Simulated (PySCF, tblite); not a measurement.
# C₄H₇ClF₂Ge: geometry, infrared bands and NMR shifts

Wanted: the infrared bands and NMR shifts of C₄H₇ClF₂Ge (`F[C@@H]1C[CH2][GeH2][C@]1(F)Cl`), by calculation.

The runs use tblite 0.8.0 and PySCF 2.14.0, with density-fitted response routines of our own; the level of theory stands in each step. All values are computed, except where a source is named. Atoms count from 0, in the outputs and in this text.

## (1) The molecule as given

15 atoms, charge 0, multiplicity 1; geometry from: force field or distance geometry start.

Bonds of the start (Å): F0–C1 1.36, C1–C2 1.47, C2–C3 1.54, C3–Ge4 1.96, Ge4–C5 1.96, C5–F6 1.37, C5–Cl7 1.79, C5–C1 1.49, C1–H8 1.14, C2–H9 1.12, C2–H10 1.10, C3–H11 1.10, C3–H12 1.08, Ge4–H13 1.53, Ge4–H14 1.53.

## (2) Relaxing the molecule with GFN2-xTB

Job settings and geometry (Å):

```
{"job": {"kind": "relax", "xc": "GFN2-xTB", "basis": "xTB"}, "charge": 0, "multiplicity": 1}
F      0.978600    -1.214000    -1.569100
C      0.794900    -0.933500    -0.246700
C     -0.618100    -1.091400     0.121500
C     -1.415000     0.116300    -0.417500
Ge    -0.272300     1.448200     0.460500
C      1.343600     0.389400     0.156400
F      2.181700     0.386300     1.235400
Cl     2.128000     1.081500    -1.291100
H      1.376900    -1.705200     0.353000
H     -0.733200    -1.052100     1.232500
H     -1.053100    -2.050800    -0.203600
H     -2.444000     0.144400    -0.016900
H     -1.364300     0.166800    -1.498600
H     -0.253500     2.786100    -0.281400
H     -0.654600     1.536100     1.943700
```

The run is started by

```console
> OMP_NUM_THREADS=1 python probes_run.py task.json out
```

One launch serves the whole session: the jobs run in the order shown.

What it wrote:

```text
step      E/eV     max force
  0    -763.21932    3.382
  1    -763.46034    1.144
  2    -763.52404    0.724
  3    -763.58420    0.597
  4    -763.61019    0.532
  5    -763.63322    0.315
  6    -763.64559    0.243
  7    -763.65680    0.256
  8    -763.66474    0.218
  9    -763.67118    0.211
 10    -763.67606    0.170
 11    -763.68001    0.150
 12    -763.68320    0.149
 13    -763.68586    0.124
 14    -763.68798    0.123
 15    -763.68971    0.089
 16    -763.69126    0.090
 17    -763.69270    0.092
 18    -763.69408    0.116
 19    -763.69547    0.098
 20    -763.69701    0.091
 21    -763.69888    0.121
 22    -763.70126    0.138
 23    -763.70405    0.142
 24    -763.70694    0.141
 25    -763.70996    0.146
 26    -763.71394    0.196
 27    -763.72029    0.230
 28    -763.72895    0.299
 29    -763.73643    0.277
 30    -763.74184    0.198
 31    -763.74693    0.200
 32    -763.75294    0.212
 33    -763.75944    0.401
 34    -763.76930    0.340
 35    -763.77854    0.206
 36    -763.78745    0.204
 37    -763.79283    0.265
 38    -763.80303    0.314
 39    -763.81005    0.341
 40    -763.81666    0.204
 41    -763.82383    0.188
 42    -763.83034    0.247
 43    -763.83546    0.221
 44    -763.84028    0.193
 45    -763.84467    0.166
 46    -763.84930    0.217
 47    -763.85317    0.230
 48    -763.85706    0.164
 49    -763.86025    0.148
 50    -763.86339    0.112
 51    -763.86524    0.099
 52    -763.86736    0.122
 53    -763.86891    0.092
 54    -763.87044    0.095
 55    -763.87175    0.086
 56    -763.87278    0.073
 57    -763.87338    0.055
 58    -763.87385    0.064
 59    -763.87435    0.060
 60    -763.87488    0.060
 61    -763.87535    0.053
 62    -763.87571    0.051
 63    -763.87602    0.042
 64    -763.87633    0.054
 65    -763.87661    0.060
 66    -763.87684    0.040
 67    -763.87700    0.035
 68    -763.87713    0.034
 69    -763.87724    0.029
 70    -763.87735    0.026
 71    -763.87743    0.018
 72    -763.87748    0.021
 73    -763.87752    0.017
 74    -763.87756    0.014
 75    -763.87759    0.015
 76    -763.87761    0.016
 77    -763.87764    0.014
 78    -763.87766    0.014
 79    -763.87768    0.014
 80    -763.87770    0.012
 81    -763.87772    0.011
 82    -763.87774    0.011
 83    -763.87776    0.011
 84    -763.87780    0.016
 85    -763.87784    0.021
 86    -763.87788    0.019
 87    -763.87790    0.011
 88    -763.87791    0.006
```

Step by step: (not every step is listed)

```tsv
step	energy from step 0 (eV)	largest force (eV/Å)
0	0.0000	3.3820
1	-0.2410	1.1442
2	-0.3047	0.7243
3	-0.3649	0.5967
4	-0.3909	0.5319
5	-0.4139	0.3153
6	-0.4263	0.2425
7	-0.4375	0.2558
8	-0.4454	0.2184
15	-0.4704	0.0894
22	-0.4819	0.1380
29	-0.5171	0.2773
36	-0.5681	0.2035
43	-0.6161	0.2210
50	-0.6441	0.1120
57	-0.6541	0.0545
64	-0.6570	0.0537
71	-0.6581	0.0181
78	-0.6583	0.0137
83	-0.6584	0.0110
84	-0.6585	0.0160
85	-0.6585	0.0210
86	-0.6586	0.0187
87	-0.6586	0.0109
88	-0.6586	0.0058
```

Distances of close pairs at the start and the end, largest changes first:

```tsv
bond	before (Å)	after (Å)	change (Å)
C1–C2	1.469	1.524	+0.055
C1–H8	1.137	1.094	-0.044
Ge4–C5	1.956	1.997	+0.042
Ge4–H13	1.530	1.495	-0.035
Ge4–H14	1.534	1.500	-0.034
C1–C5	1.488	1.520	+0.032
C3–Ge4	1.962	1.991	+0.028
C2–H9	1.118	1.090	-0.027
```

The final coordinates are the input of the step that follows.

## (3) Infrared spectrum with GFN2-xTB

Job settings and geometry (Å):

```
{"job": {"kind": "ir", "xc": "GFN2-xTB", "basis": "xTB"}, "charge": 0, "multiplicity": 1}
F      0.662396    -0.448008    -1.736721
C      0.807505    -0.860872    -0.424256
C     -0.574388    -1.213054     0.112587
C     -1.489877     0.006519    -0.065138
Ge    -0.287382     1.579164     0.142989
C      1.287949     0.365962     0.333865
F      1.471116     0.022573     1.655452
Cl     2.828294     0.962272    -0.286681
H      1.513661    -1.696267    -0.412853
H     -0.465817    -1.469207     1.166917
H     -0.969812    -2.080191    -0.417511
H     -2.312663    -0.017426     0.646290
H     -1.918494     0.005488    -1.067055
H     -0.115197     2.451018    -1.059244
H     -0.441705     2.400018     1.389445
```

What it wrote:

```text
mode    cm-1     km/mol
  1      69.2      1.40
  2     131.7      0.19
  3     151.2      3.52
  4     176.4      1.66
  5     240.0     18.25
  6     274.1      6.53
  7     328.5      3.58
  8     371.1      9.31
  9     414.2     25.45
 10     452.1      4.43
 11     507.1      2.49
 12     542.6     28.55
 13     578.3     13.44
 14     595.9    135.24
 15     653.9     53.40
 16     759.9     42.28
 17     794.9    132.90
 18     835.5     34.32
 19     907.4     46.50
 20     927.1     13.68
 21    1000.7     42.62
 22    1023.2     27.70
 23    1050.7      4.26
 24    1092.3     22.09
 25    1130.6     10.56
 26    1148.4     10.28
 27    1233.4      2.15
 28    1244.6      3.17
 29    1264.4     11.71
 30    1307.7      0.55
 31    1443.6      3.49
 32    1470.9      5.72
 33    1990.9    150.00
 34    2068.7    347.82
 35    2951.4     26.70
 36    2981.4      8.42
 37    2994.9     30.70
 38    2999.2     13.85
 39    3006.7     17.69
```

Which atoms move in the most intense modes:

```tsv
cm⁻¹	km/mol	atoms
596	135.2	H13 56 %, H14 27 %
654	53.4	C3 22 %, H12 14 %, C2 11 %
760	42.3	H11 21 %, C3 20 %, C5 16 %, H12 11 %
795	132.9	H14 46 %, H13 38 %
907	46.5	C2 16 %, H9 14 %, C1 14 %, F0 11 %
1001	42.6	C1 28 %, F0 19 %, H9 14 %, H11 12 %
1991	150.0	H14 72 %, H13 27 %
2069	347.8	H13 72 %, H14 26 %
```

## (4) Shielding tensors: PBE0/pcSseg-1

Settings changed since step 3:

```diff
@@ -1,2 +1,2 @@
-{"job": {"kind": "ir", "xc": "GFN2-xTB", "basis": "xTB"}, "charge": 0, "multiplicity": 1}
+{"job": {"kind": "nmr", "xc": "PBE0", "basis": "pcSseg-1"}, "charge": 0, "multiplicity": 1}
 F      0.662396    -0.448008    -1.736721
```

Level: GIAO PBE0/pcSseg-1 NMR shielding, non-relativistic, gas phase.

What it wrote:

```text
coarse grid: 62360 points
cycle   1  E = -2892.3283918700  dE =  3.585e-01  |g| = 1.077e+00  |ddm| = 3.648e+00
cycle   2  E = -2892.2028927942  dE =  1.255e-01  |g| = 1.350e+00  |ddm| = 1.391e+00
cycle   3  E = -2892.4466813380  dE = -2.438e-01  |g| = 1.883e-01  |ddm| = 9.650e-01
cycle   4  E = -2892.4524026013  dE = -5.721e-03  |g| = 7.061e-02  |ddm| = 1.672e-01
cycle   5  E = -2892.4530957289  dE = -6.931e-04  |g| = 8.762e-03  |ddm| = 5.017e-02
cycle   6  E = -2892.4531115359  dE = -1.581e-05  |g| = 3.452e-03  |ddm| = 1.204e-02
cycle   7  E = -2892.4531141451  dE = -2.609e-06  |g| = 7.427e-04  |ddm| = 3.632e-03
final grid: 130432 points
cycle   8  E = -2892.4531724492  dE = -3.586e-08  |g| = 9.016e-04  |ddm| = 2.966e-03
cycle   9  E = -2892.4531722916  dE =  1.576e-07  |g| = 1.227e-03  |ddm| = 2.016e-03
cycle  10  E = -2892.4531726287  dE = -3.370e-07  |g| = 1.129e-04  |ddm| = 1.184e-03
cycle  11  E = -2892.4531726311  dE = -2.460e-09  |g| = 2.282e-05  |ddm| = 1.089e-04
cycle  12  E = -2892.4531726312  dE = -7.913e-11  |g| = 4.295e-06  |ddm| = 1.943e-05
converged SCF energy = -2892.4531726312

GIAO shielding tensors (ppm)
atom      isotropic    diamagn.    paramagn.     s11        s22        s33       span
  0 F      381.999     475.188     -93.190    361.203    374.503    410.291     49.089
  1 C       85.873     245.705    -159.832     63.977     82.033    111.608     47.632
  2 C      154.576     248.084     -93.508    135.545    158.086    170.096     34.551
  3 C      178.460     247.943     -69.482    157.460    182.566    195.356     37.895
  4 Ge    1441.824    2753.449   -1311.625   1376.055   1417.104   1532.312    156.258
  5 C       65.506     244.205    -178.699     38.901     61.559     96.058     57.156
  6 F      326.211     475.071    -148.859    250.513    330.611    397.510    146.997
  7 Cl     733.554    1145.954    -412.400    449.990    736.589   1014.082    564.092
  8 H       26.932      29.357      -2.425     24.798     25.503     30.495      5.697
  9 H       29.797      30.193      -0.396     25.661     27.591     36.138     10.477
 10 H       29.253      29.116       0.137     23.751     26.969     37.038     13.288
 11 H       30.375      28.733       1.642     24.781     27.274     39.070     14.289
 12 H       30.097      29.109       0.989     25.226     26.750     38.315     13.090
 13 H       27.303      28.171      -0.869     20.723     22.336     38.849     18.126
 14 H       27.359      28.045      -0.685     21.054     21.858     39.166     18.112
```

Wall time 2 min (1 thread of Intel Xeon at 2.50GHz, shared host); peak memory 1 GiB.

Shifts follow as δ = σ(reference) − σ, with reference shieldings (ppm) from runs at the same level and on the same kind of geometry: 1H TMS 31.72, 13C TMS 186.9, 19F CFCl3 170.9, 73Ge GeMe4 1331, 35Cl HCl 950. The references are single molecules in the gas phase, so shifts against H2O, NH3, PH3, H3PO4 or CFCl3 are not on the usual liquid scales and can be off by tens of ppm.

```tsv
atoms	environment	σ (ppm)	δ (ppm)
C5	fully substituted sp3 carbon bonded to Cl and F and Ge	65.5	121.4
C1	sp3 CH bonded to F	85.9	101.1
C2	sp3 CH2 in a ring	154.6	32.3
C3	sp3 CH2 bonded to Ge	178.5	8.5
H8	hydrogen on an sp3 CH bonded to F	26.93	4.79
H13	hydrogen on a germanium bonded to 2 C, in a 5-membered ring	27.30	4.41
H14	hydrogen on a germanium bonded to 2 C, in a 5-membered ring	27.36	4.36
H10	hydrogen on an sp3 CH2 in a ring	29.25	2.46
H9	hydrogen on an sp3 CH2 in a ring	29.80	1.92
H12	hydrogen on an sp3 CH2 bonded to Ge	30.10	1.62
H11	hydrogen on an sp3 CH2 bonded to Ge	30.37	1.34
F6	fluorine on an sp3 carbon	326.2	-155.3
F0	fluorine on an sp3 carbon	382.0	-211.1
Ge4	germanium bonded to 2 C, 2 H, in a 5-membered ring	1442	-111
Cl7	chlorine bonded to C	734	216
```

Charges from the same density, by scheme (e):

```tsv
atoms	Mulliken	IAO	Hirshfeld	ESP fit
F0	-0.32	-0.32	-0.09	-0.21
C1	0.20	0.16	0.04	0.16
C2	-0.17	-0.27	-0.08	-0.05
C3	-0.47	-0.50	-0.15	-0.18
Ge4	0.50	0.62	0.32	0.31
C5	-0.12	0.06	0.03	-0.09
F6	-0.29	-0.30	-0.10	-0.13
Cl7	-0.06	-0.07	-0.07	-0.07
```

Mayer bond orders: F0–C1 0.86, C1–C2 1.01, C2–C3 0.98, C3–Ge4 0.97, Ge4–C5 0.74, C5–F6 0.85, C5–Cl7 1.03, C5–C1 0.91.

Ring of atoms C1, C2, C3, Ge4, C5: NICS(0) -4.3, NICS(1) -4.2, NICS(1)zz -2.8 ppm (means of both faces; NICS(1) differs between them: -5.4 and -3.0).

Orbitals, density, ELF and potential are computed afterwards from the orbital file.

Frontier orbitals at PBE0/pcSseg-1, with the share of their density that lies nearest to each atom:

```tsv
orbital	energy (eV)	lies on
HOMO	-7.79	Cl7 36 %; C5 20 %; Ge4 12 %
LUMO	0.36	Ge4 21 %; H13, H14 about 16 % each; C5 13 %
```

ELF in a plane through or near 7 of the atoms.

Ten even steps from '0' (0.00) to '9' (1.00):
```
0000000000000000000000000000
0000000000000000000000000000
0000000000000000000000000000
0000000000111000000000000000
0000000001233210000000000000
0000000012321233112200000000
0000000012146236446631000000
0000000002166548648741000000
0001342104521167245410000000
0013687526986116875200000000
0025897677157336555310000000
0025872268489688229985000000
0013785474377158689999100000
0002588871069983149995000000
0000357640089994003530000000
0000012200089994000000000000
0000000000037860000000000000
0000000000000000000000000000
0000000000000000000000000000
0000000000000000000000000000
```
The map spans 10.9 Å across and 9.9 Å up, centred on the molecule. Atoms in the plane (x, y in Å): C1 (-0.2, -1.2), C2 (1.2, -0.6), C3 (1.2, 0.8), Ge4 (-0.7, 1.5), Cl7 (-2.9, -0.9), H8 (-0.3, -2.3), H10 (2.0, -1.2).

On the surface of density 0.002 e/bohr³ the electrostatic potential runs from -0.89 V near F0 to 1.16 V near Ge4.

## (5) What came out

| quantity | value |
| --- | --- |
| strongest single infrared mode (GFN2-xTB) | 2069 cm⁻¹, 348 km/mol |
| zero-point energy (GFN2-xTB) | 61.6 kcal/mol |
| 13C shifts against TMS (PBE0/pcSseg-1) | 121.4, 101.1, 32.3, 8.5 ppm |
| 1H shifts against TMS (PBE0/pcSseg-1) | 4.79, 4.41, 4.36, 2.46, 1.92, 1.62, 1.34 ppm |
| 19F shifts against CFCl3 (PBE0/pcSseg-1) | -155.3, -211.1 ppm |
| 73Ge shifts against GeMe4 (PBE0/pcSseg-1) | -111 ppm |
| 35Cl shifts against HCl (PBE0/pcSseg-1) | 216 ppm |
| surface potential, least and greatest | -0.89 V and 1.16 V |

In words: Relaxing lowered the energy by 0.659 eV in 88 steps; the close pair that moved most is C1–C2, from 1.469 to 1.524 Å. All 39 modes are real, so the xTB geometry is a minimum. The strongest single mode, at 2069 cm⁻¹, moves mainly H13. GFN2-xTB is a fitted tight-binding method: band positions and strengths are rough. Its intensities can rank the bands wrongly. H8 (hydrogen on an sp3 CH bonded to F) lies farthest downfield among hydrogen, at 4.79 ppm; its carbon carries F, an electronegative neighbour. At PBE0/pcSseg-1: The widest tensor belongs to Cl7: span 564 ppm, with a paramagnetic part of -412 ppm. Spin-orbit coupling is left out, which matters for shieldings and couplings at and beside the heavy atoms.
